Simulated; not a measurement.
# Mg4H7F: levels at named points, part 3 of 3

Aim: the gap, band edges and levels at named points of Mg4H7F.

DFT PBEsol, scalar-relativistic, plane waves, PAW. The steps go on from the part before.

## Step 5: The run at PBEsol

Contents of input.yaml:

```yaml
crystal:
  lattice:
    - [0.0235380634, 4.5074922796, -3.0198090512]
    - [-0.0235380634, -4.5074922796, -3.0198090512]
    - [-4.5074922796, -0.0235380634, 3.0198090512]
  atoms:
    - { symbol: Mg, position: [0.5, 0.5052126733, 0.0052126733] }
    - { symbol: Mg, position: [0.0, -0.0018541202, -0.0018541202] }
    - { symbol: Mg, position: [0.2478193824, 0.7450230453, 0.4972036629] }
    - { symbol: Mg, position: [0.7521806176, 0.2493842805, 0.4972036629] }
    - { symbol: F, position: [0.5, 0.1972936341, 0.6972936341] }
    - { symbol: H, position: [0.0, 0.6944117224, 0.6944117224] }
    - { symbol: H, position: [0.5541301583, 0.7507480323, 0.8056102394] }
    - { symbol: H, position: [0.0548622071, 0.2514800811, 0.8056102394] }
    - { symbol: H, position: [0.5, 0.8035292317, 0.3035292317] }
    - { symbol: H, position: [0.0, 0.3025433061, 0.3025433061] }
    - { symbol: H, position: [0.9451377929, 0.7507480323, 0.196617874] }
    - { symbol: H, position: [0.4458698417, 0.2514800811, 0.196617874] }
basis:
  ecutwfc: 420
kpoints:
  mp_grid: { grid: [6, 6, 6] }
  band_path: { path: [[0.0, 0.0, 0.0], [0.5, 0.5, 0.5]], npoints: 1 }
hamiltonian:
  xc: pbesol
scf:
  occupations: { method: gaussian, width: 0.02 }
  n_extra_bands: 9
output:
  forces: true
  stress: true
  eigenvalues: true
  write_density: true
  write_potential: true
  elf: true
  volumetric_format: npy
```

Run with:

```
$ dft run input.yaml --threads 4 --pin off --max-ram 10240MiB --backend cpu --events-out ev --progress --plain --runs-dir out
```

Log:

```text
Warning: RAYON_NUM_THREADS=4 ignored (pool sized by the plan → 4); use --threads N
scf.n_extra_bands = 9 over 27 filled bands (N_el = 54.0): the run solves 36 bands
Engine: dft, aarch64-unknown-linux-gnu
Pseudopotentials: kind: paw
Pseudopotential: Mg, paw, valence charge 10, recommended cutoff 420 eV (normal), Mg.paw
Pseudopotential: F, paw, valence charge 7, recommended cutoff 420 eV (normal), F.paw
Pseudopotential: H, paw, valence charge 1, recommended cutoff 420 eV (normal), H.paw
Functional definition: PBEsol
  exchange = pbesol_x
  correlation = pbesol_c
Crystal: 12 atoms, lattice volume = 122.707 Å³
Basis set: ecut = 420 eV, 2379 PW (Γ), exchange–correlation on 80×80×80 points (8 copies of the dense FFT grid, shifted against one another)
Bands: 36, of which v1, the nominal top of the filled ones, is band 27 counted from 1 (26 counted from 0)
Symmetry: 4 space group operations
Space group: Imm2 (ITA 44), of the structure as read, at distance tolerance 5.0e-5 Å
k-points: 46 of 216 (time reversal used)
Non-local potential: Mg, projectors of the file, l = 0: 3, l = 1: 2, l = 2: 1
Non-local potential: F, projectors of the file, l = 0: 2, l = 1: 2, l = 2: 1
Non-local potential: H, projectors of the file, l = 0: 2, l = 1: 1
PAW form: soft (Blöchl's): semilocal exchange-correlation on the pseudo side does not see the compensation charge
PAW frozen core: Mg, regenerated for the run's functional, and the local potential with it (the file was generated under x = pbe(κ = 0.804, μ = 0.2195149727645171), c = pbe(β = 0.06672455060314922))
PAW frozen core: F, regenerated for the run's functional, and the local potential with it (the file was generated under x = pbe(κ = 0.804, μ = 0.2195149727645171), c = pbe(β = 0.06672455060314922))
PAW one-centre angular grid: Mg, 110 points (default); XC on 64 Gauss nodes
PAW one-centre angular grid: F, 110 points (default); XC on 64 Gauss nodes
PAW one-centre angular grid: H, 110 points (default); XC on 64 Gauss nodes
Initial density: superposition of atomic densities (neutral atoms: chi_scale 0, normalization atom), corrected by the library's trained network
Initial wavefunctions: pseudopotential atomic-orbital guess
Functional: x = pbesol(κ = 0.804, μ = 0.12345679012345678), c = pbesol(β = 0.046)
SCF iter   1: F=—  HF=-8562.498449 eV  |F-HF|=—  |Δ(HF+E_count)|=         —  Δρ=8.61e-3  dr2=6.32e-2  ethr=1.77e-3  ⟨swp⟩=7.2  Hψ=8134  notcnv=0  defer=6
preconditioner: auto → Resta (q_TF=auto, 2.379 Å⁻¹)  ε∞=3.3  [insulator: Δε(μ)=3.775 eV  Ē_g=9.918 eV  σ=0.020 eV  W_gap=1.00  n_scr=18 (ndim 8)  ℏωp=15.0 eV  f_vac=0.000  D(μ)=0.00/eV (n_scr^D=0)  ε∞_Penn≈3.3]
SCF iter   2: F=—  HF=-8562.480149 eV  |F-HF|=—  |Δ(HF+E_count)|=   1.83e-2  Δρ=3.48e-3  dr2=1.38e-2  ethr=1.17e-4  ⟨swp⟩=2.0  Hψ=2800  notcnv=0  defer=138
SCF iter   3: F=—  HF=-8562.476012 eV  |F-HF|=—  |Δ(HF+E_count)|=   4.14e-3  Δρ=1.63e-3  dr2=2.27e-3  ethr=2.56e-5  ⟨swp⟩=2.0  Hψ=2246  notcnv=0  defer=141
SCF iter   4: F=—  HF=-8562.475434 eV  |F-HF|=—  |Δ(HF+E_count)|=   5.78e-4  Δρ=2.98e-4  dr2=1.14e-4  ethr=4.20e-6  ⟨swp⟩=2.0  Hψ=2092  notcnv=0  defer=141
SCF iter   5: F=—  HF=-8562.475451 eV  |F-HF|=—  |Δ(HF+E_count)|=   1.70e-5  Δρ=5.72e-5  dr2=4.73e-6  ethr=2.11e-7  ⟨swp⟩=2.0  Hψ=2011  notcnv=0  defer=141
SCF iter   6: F=—  HF=-8562.475487 eV  |F-HF|=—  |Δ(HF+E_count)|=   3.58e-5  Δρ=1.35e-5  dr2=1.83e-7  ethr=8.75e-9  ⟨swp⟩=3.0  Hψ=2710  notcnv=0  defer=141
SCF iter   7: F=-8562.475487 eV  HF=-8562.475487 eV  |F-HF|=1.59e-9  |Δ(HF+E_count)|=   1.09e-7  Δρ=1.67e-6  dr2=1.95e-9  ethr=1.85e-10  ⟨swp⟩=13.0  Hψ=10709  notcnv=0
SCF 1 converged in 7 iterations: F = -8562.475487 eV  dr2 = 1.95e-9
NSCF: frozen V_eff on 2 k-points
SCF converged after 7 iterations
Free energy (F): -8562.475487 eV
Harris-Foulkes:  -8562.475487 eV  (|F-HF|=1.59e-9)
Internal energy: -8562.475487 eV  (E = F + TS)
E sigma→0 (E₀):  -8562.475487 eV
Fermi energy:    4.199451 eV
--- Per-component energies (eV) ---
  E_band       = -1529.329315
  E_kinetic    = 607.943260
  E_local      = -7578.577442  (includes V_loc(G=0)·N_el)
  E_nonlocal   = 466.682721
  E_hartree    = 2741.886271
  E_xc         = -257.094151
  E_vxc        = -333.350598  (∫ρ·V_xc dr)
  E_paw        = -1321.299731  (= ΣΔE_a)
  E_vpaw       = -175.792289  (= ΣTr[D̂ρ^β])
  E_aug_tail   = -0.006937  (compensation charges beyond the density's cutoff)
  E_ewald      = -3222.287370
  E_core_change = 0.277892  (= ΣΔE_core)
  E_smearing   = -0.000000  (= −TS)
  E_closure    = -0.000000  (closes the sum)
  Σ components = -8562.475487   (vs F -8562.475487, Δ=0.00e0)
--- Forces (eV/Å), atoms counted from 1 ---
  atom   1  Mg     0.00015102     0.00015102     0.00000000
  atom   2  Mg     0.00038178     0.00038178     0.00000000
  atom   3  Mg     0.00136456     0.00136456    -0.00013911
  atom   4  Mg     0.00136456     0.00136456     0.00013911
  atom   5  F     -0.00165260    -0.00165260    -0.00000000
  atom   6  H     -0.00046067    -0.00046067    -0.00000000
  atom   7  H     -0.00046650    -0.00040788    -0.00033444
  atom   8  H     -0.00046650    -0.00040788     0.00033444
  atom   9  H      0.00024671     0.00024671    -0.00000000
  atom  10  H      0.00034249     0.00034249     0.00000000
  atom  11  H     -0.00040788    -0.00046650    -0.00033444
  atom  12  H     -0.00040788    -0.00046650     0.00033444
  max |Σ_I F_I| component: 1.09e-5 eV/Å
--- Stress (GPa, compression-positive) ---
       -0.022445       0.004466       0.000000
        0.004466      -0.022445       0.000000
        0.000000       0.000000      -0.019734
  P = ⅓ Tr σ = -0.0215 GPa (-0.215 kbar)
--- Band table (eV; the first three rows and the last of 46) ---
  k-point 0: bands = ["-70.9396", "-70.9245", "-70.9222", "-70.8700", "-37.8950", "-37.8902", "-37.8838", "-37.8783", "-37.8775", "-37.8775", "-37.8616", "-37.8587", "-37.8500", "-37.8269", "-37.8133", "-37.8056", "-20.5627", "-3.7337", "-3.0741", "-2.6167", "-1.9029", "0.4161", "0.7114", "0.9086", "1.1221", "1.3952", "2.0275", "6.1131", "6.3568", "6.4587", "7.7977", "7.9772", "8.0208", "11.4898", "12.3574", "12.7730"]
  k-point 1: bands = ["-70.9396", "-70.9246", "-70.9222", "-70.8700", "-37.8951", "-37.8901", "-37.8835", "-37.8790", "-37.8778", "-37.8769", "-37.8616", "-37.8586", "-37.8500", "-37.8270", "-37.8133", "-37.8056", "-20.5622", "-3.6963", "-2.9749", "-2.6454", "-1.8946", "0.1975", "0.3461", "0.8555", "1.1290", "1.4311", "2.1732", "6.2844", "6.4350", "7.0801", "7.7321", "8.3455", "8.5284", "10.7091", "11.5720", "13.6411"]
  k-point 2: bands = ["-70.9396", "-70.9246", "-70.9222", "-70.8700", "-37.8951", "-37.8900", "-37.8827", "-37.8797", "-37.8785", "-37.8763", "-37.8616", "-37.8584", "-37.8500", "-37.8271", "-37.8134", "-37.8056", "-20.5614", "-3.6278", "-2.7006", "-2.6750", "-1.8811", "-0.7243", "0.2186", "0.7496", "1.3444", "1.4955", "2.1001", "6.5214", "7.2537", "7.6724", "8.0395", "9.2315", "9.5272", "9.9411", "11.8039", "11.9176"]
  k-point 45: bands = ["-70.9396", "-70.9246", "-70.9222", "-70.8700", "-37.8952", "-37.8904", "-37.8844", "-37.8783", "-37.8774", "-37.8770", "-37.8617", "-37.8585", "-37.8500", "-37.8268", "-37.8132", "-37.8056", "-20.5600", "-3.4287", "-2.9051", "-2.2878", "-1.2552", "-0.9220", "-0.2787", "-0.0884", "0.3942", "1.1972", "2.2858", "7.8399", "8.6015", "8.9046", "9.4556", "10.1027", "10.8601", "11.1090", "11.3487", "11.4856"]
```

It took 5.1 s on 4 threads of Arm Neoverse V2, shared host; peak memory 0.47 GiB.

Levels at named points, in eV from the top of the last band filled by count:

```csv
point,band 25,band 26,band 27,band 28,band 29,band 30
Γ,-1.16,-0.89,-0.26,3.83,4.07,4.17
top*,-1.89,-1.09,0.00,5.55,6.32,6.62
```

* Points where the relaxation's level has its edges, typed into the path; another level's edges can lie beside them.

## Step 6: All levels side by side

```csv
level,k mesh,gap (eV),least direct gap (eV),top at,bottom at,CPU time (s)
PBEsol,6×6×6,3.83,4.02,"(0.50, 0.50, 0.50)",Γ,20
```

Gaps are by band count over the mesh and the named points; a gap of 0 means that the bands overlap or touch.

## Step 7: What came out

The summary covers parts 1 to 3. Changes of volume or cell count from the first structure of part 1.

```
                                                               quantity                                                                      value
                                            relaxed cell (conventional)  a = 6.040 Å, b = 6.341 Å, c = 6.408 Å, α = 90.00°, β = 90.00°, γ = 90.00°
                                                   space group (0.01 Å)                                                              Imm2 (No. 44)
                                                                 volume                                                              10.23 Å³/atom
formation energy (elements from runs with the same settings, not shown)                                                              -0.61 eV/atom
                                                            gap, PBEsol                                                          3.83 eV, indirect
```

What this shows: Relaxation lowered the volume by 1.2 %. At PBEsol the gap is 3.83 eV, from (0.50, 0.50, 0.50) to Γ.

The gaps are Kohn-Sham values of a semilocal functional, not quasiparticle or optical gaps. Such gaps usually fall short of the measured ones.
